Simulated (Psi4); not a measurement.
# B3LYP/6-31G(d) (spherical functions) run of SiCNCl2F (SMILES N#C[Si](F)(Cl)Cl)

What is the vertical ionisation energy of SiCNCl2F at B3LYP/6-31G* (spherical functions)? 

The calculation is run with Psi4 1.11.

6 further runs of the same task are left out: 6 that didn't finish. Runs told in other sessions of the task aren't counted.

## (1) The molecule

SiCNCl2F: 6 atoms, total charge 0, spin state singlet. SMILES: `N#C[Si](F)(Cl)Cl`. Geometry: relaxed at PBE0-D4/def2-TZVP.

Bond lengths: N1–C2 1.151 Å, C2–Si3 1.830 Å, Si3–F4 1.572 Å, Si3–Cl5 2.006 Å, Si3–Cl6 2.006 Å. Angles: N1–C2–Si3 179.1°, C2–Si3–F4 107.4°, C2–Si3–Cl5 109.0°, C2–Si3–Cl6 109.0°, F4–Si3–Cl5 109.6°, F4–Si3–Cl6 109.6°, Cl5–Si3–Cl6 112.0°.

## (2) The energy at B3LYP/6-31G(d) (spherical functions)

Input file calc.in:

```
memory 2.2 GB

molecule {
  0 1
  N      1.752600    -1.361000     1.114200
  C      0.923100    -0.763300     0.585900
  Si    -0.381900     0.210300    -0.249400
  F     -1.471500    -0.801900    -0.758800
  Cl     0.422900     1.177100    -1.812500
  Cl    -1.203100     1.474700     1.074300
  symmetry c1
}

set {
  basis 6-31G*
  puream true
  e_convergence 1e-09
  d_convergence 1e-08
  scf_type pk
  dft_radial_points 99
  dft_spherical_points 590
}

e, wfn = energy("b3lyp", return_wfn=True)
oeprop(wfn, "DIPOLE", "MULLIKEN_CHARGES", "QUADRUPOLE", title="B3LYP")
print_variables()
```

On the command line:

```console
$ psi4 -i calc.in -o calc.out -n 1
```

calc.out:

```text
[...]
  Running in c1 symmetry.
[...]
  Nuclear repulsion =  414.637220120483050
[...]
  Multiplicity = 1
[...]
  Nalpha       = 35
  Nbeta        = 35
[...]
    Number of basis functions: 96
[...]
   @RKS iter   1: -1402.56469355532090   -2.07026e-01   6.00930e-03 DIIS/ADIIS
[...]
   @RKS iter  12: -1402.72064527888915    4.54747e-13   2.44001e-09 DIIS
[...]
    Orbital Energies [Eh]
    ---------------------
    Doubly Occupied:
       1A   -101.566200     2A   -101.566180     3A    -66.283990
       4A    -24.743831     5A    -14.379005     6A    -10.238865
       7A     -9.501732     8A     -9.501702     9A     -7.262382
      10A     -7.262357    11A     -7.255832    12A     -7.255811
      13A     -7.255738    14A     -7.255718    15A     -5.430614
      16A     -3.790209    17A     -3.789970    18A     -3.788460
      19A     -1.245451    20A     -0.939879    21A     -0.896638
      22A     -0.870995    23A     -0.634288    24A     -0.549479
      25A     -0.508470    26A     -0.505392    27A     -0.464002
      28A     -0.443051    29A     -0.400281    30A     -0.395479
      31A     -0.387940    32A     -0.381422    33A     -0.369909
      34A     -0.366889    35A     -0.360166
[...]
  @RKS Final Energy: -1402.72064527888915
   => Energetics <=
    Nuclear Repulsion Energy =            414.6372201204830503
    One-Electron Energy =               -2761.3697786031061696
    Two-Electron Energy =                1024.9097536974143168
    DFT Exchange-Correlation Energy =     -80.8978404936804480
    Empirical Dispersion Energy =           0.0000000000000000
    VV10 Nonlocal Energy =                  0.0000000000000000
    Total Energy =                      -1402.7206452788891511
[...]
 Multipole Moments:
 ------------------------------------------------------------------------------------
     Multipole            Electronic (a.u.)      Nuclear  (a.u.)        Total (a.u.)
 ------------------------------------------------------------------------------------
 L = 1.  Multiply by 2.5417464519 to convert [e a0] to [Debye]
 Dipole X            :         -1.9654091            1.5047054           -0.4607037
 Dipole Y            :          1.0990482           -0.5990592            0.4999889
 Dipole Z            :         -1.2196201            0.9091388           -0.3104813
 Magnitude           :                                                    0.7474192
 L = 2.  Multiply by 1.3450342976 to convert [e a0^2] to [Debye ang]
 Quadrupole XX       :       -303.3056080          260.6197053          -42.6859027
 Quadrupole XY       :        101.3855697          -99.1818449            2.2037248
[...]
  Mulliken Charges: (a.u.)
   Center  Symbol    Alpha    Beta     Spin     Total
       1     N     3.59392  3.59392  0.00000 -0.18784
       2     C     2.99207  2.99207  0.00000  0.01587
       3    SI     6.60992  6.60992  0.00000  0.78016
       4     F     4.66118  4.66118  0.00000 -0.32236
       5    CL     8.57148  8.57148  0.00000 -0.14295
       6    CL     8.57144  8.57144  0.00000 -0.14287
   Total alpha = 35.00000, Total beta = 35.00000, Total charge =  0.00000
  Variable Map:
  ----------------------------------------------------------------------------
[...]
```

It took 18 s on 1 thread of Intel Xeon Platinum 8259CL at 2.50GHz (Skylake/Cascade Lake), shared host; peak memory 1.1 GiB.

## (3) The doublet cation

Input file job.json:

```json
{
 "schema_name": "qcschema_input",
 "schema_version": 1,
 "molecule": {
  "schema_name": "qcschema_molecule",
  "schema_version": 2,
  "symbols": ["N", "C", "Si", "F", "Cl", "Cl"],
  "geometry": [3.31193401, -2.57191726, 2.10553285, 1.74440619, -1.44242795, 1.10719054, -0.72168641, 0.3974094, -0.4712977, -2.78073199, -1.51537138, -1.43392418, 0.79916518, 2.22439662, -3.4251286, -2.2735295, 2.78677912, 2.03013278],
  "molecular_charge": 1,
  "molecular_multiplicity": 2,
  "fix_symmetry": "c1",
  "fix_com": true,
  "fix_orientation": true
 },
 "driver": "energy",
 "model": {
  "method": "b3lyp",
  "basis": "6-31G*"
 },
 "keywords": {
  "reference": "uks",
  "puream": true,
  "e_convergence": 1e-09,
  "d_convergence": 1e-08,
  "scf_type": "pk",
  "dft_radial_points": 99,
  "dft_spherical_points": 590,
  "maxiter": 100,
  "scf_properties": ["WIBERG_LOWDIN_INDICES", "MAYER_INDICES", "DIPOLE"]
 }
}
```

On the command line:

```console
$ psi4 --qcschema job.json -n 1 --memory 2200MB
```

stdout:

```text
[...]
  Running in c1 symmetry.
[...]
  Nuclear repulsion =  414.637220101123148
[...]
  Multiplicity = 2
[...]
  Nalpha       = 35
  Nbeta        = 34
[...]
    Number of basis functions: 96
[...]
   @UKS iter   1: -1402.09749941218365    2.60168e-01   6.02730e-03 ADIIS/DIIS
[...]
   @UKS iter  23: -1402.27601176195890   -1.81899e-12   8.30598e-09 DIIS
[...]
   @S^2 Observed:                7.559457146E-01
[...]
    Orbital Energies [Eh]
    ---------------------
    Alpha Occupied:
       1A   -101.819349     2A   -101.819327     3A    -66.497742
       4A    -24.932122     5A    -14.619097     6A    -10.473486
       7A     -9.752441     8A     -9.752411     9A     -7.513501
      10A     -7.513479    11A     -7.510891    12A     -7.510870
      13A     -7.503989    14A     -7.503971    15A     -5.644822
      16A     -4.004516    17A     -4.003921    18A     -4.002702
      19A     -1.431172    20A     -1.180397    21A     -1.137679
      22A     -1.113922    23A     -0.849699    24A     -0.749049
      25A     -0.716370    26A     -0.709340    27A     -0.661124
      28A     -0.652711    29A     -0.637260    30A     -0.625143
      31A     -0.618664    32A     -0.606554    33A     -0.602076
      34A     -0.594633    35A     -0.594264
[...]
  @UKS Final Energy: -1402.27601176195890
   => Energetics <=
    Nuclear Repulsion Energy =            414.6372201011231482
    One-Electron Energy =               -2745.4925364555351734
    Two-Electron Energy =                1009.1730710211447786
    DFT Exchange-Correlation Energy =     -80.5937664286916799
    Empirical Dispersion Energy =           0.0000000000000000
    VV10 Nonlocal Energy =                  0.0000000000000000
    Total Energy =                      -1402.2760117619588982
  UHF NO Occupations:
  HONO-2 :   33  A 1.9991493
  HONO-1 :   34  A 1.9982785
[...]
 Multipole Moments:
 ------------------------------------------------------------------------------------
     Multipole            Electronic (a.u.)      Nuclear  (a.u.)        Total (a.u.)
 ------------------------------------------------------------------------------------
 L = 1.  Multiply by 2.5417464519 to convert [e a0] to [Debye]
 Dipole X            :         26.2686641          -26.5444159           -0.2757518
 Dipole Y            :        -49.0410827           50.4573882            1.4163056
 Dipole Z            :         21.5112824          -21.8365412           -0.3252588
 Magnitude           :                                                    1.4791058
[...]
```

The result, in JSON:

```text
{
 "driver": "energy",
 "model": {
  "method": "b3lyp",
  "basis": "6-31G*"
 },
 "success": true,
 "return_result": -1402.276011761959,
 "properties": {
  "calcinfo_nbasis": 96,
  "calcinfo_nmo": 96,
  "calcinfo_nalpha": 35,
  "calcinfo_nbeta": 34,
  "calcinfo_natom": 6,
  "nuclear_repulsion_energy": 414.63722010112315,
  "return_energy": -1402.276011761959,
  "scf_one_electron_energy": -2745.492536455535,
  "scf_two_electron_energy": 1009.1730710211448,
  "scf_xc_energy": -80.59376642869168,
  "scf_dipole_moment": [-0.27575181022511686, 1.4163055781292897, -0.3252588082860157],
  "scf_total_energy": -1402.276011761959,
  "scf_iterations": 23
 }
}
```

It took 51 s on 1 thread of Intel Xeon Platinum 8259CL at 2.50GHz (Skylake/Cascade Lake), shared host; peak memory 1.1 GiB.

## (4) Outcome

Level: B3LYP/6-31G* (spherical functions).

| quantity | value |
| --- | --- |
| singlet SiCNCl2F: total energy | -1402.72065 Eh |
| singlet SiCNCl2F: dipole moment | 1.90 D |
| singlet SiCNCl2F: HOMO energy | -9.80 eV |
| singlet SiCNCl2F: LUMO energy | -1.43 eV |
| singlet SiCNCl2F: HOMO–LUMO gap | 8.37 eV |
| doublet cation: total energy | -1402.27601 Eh |
| doublet cation: HOMO energy (highest over α and β) | -15.68 eV |
| doublet cation: LUMO energy (lowest over α and β) | -14.39 eV |
| doublet cation: ⟨S²⟩ | 0.756 |
| vertical ionisation energy (to the doublet cation) | 12.099 eV |

**Reading.** The vertical ionisation energy comes to 12.10 eV (279 kcal/mol). The negative HOMO energy of the first species, 9.80 eV, lies 2.30 eV below that difference. Mulliken charges (singlet SiCNCl2F) run from -0.32 on F4 to +0.78 on Si3.
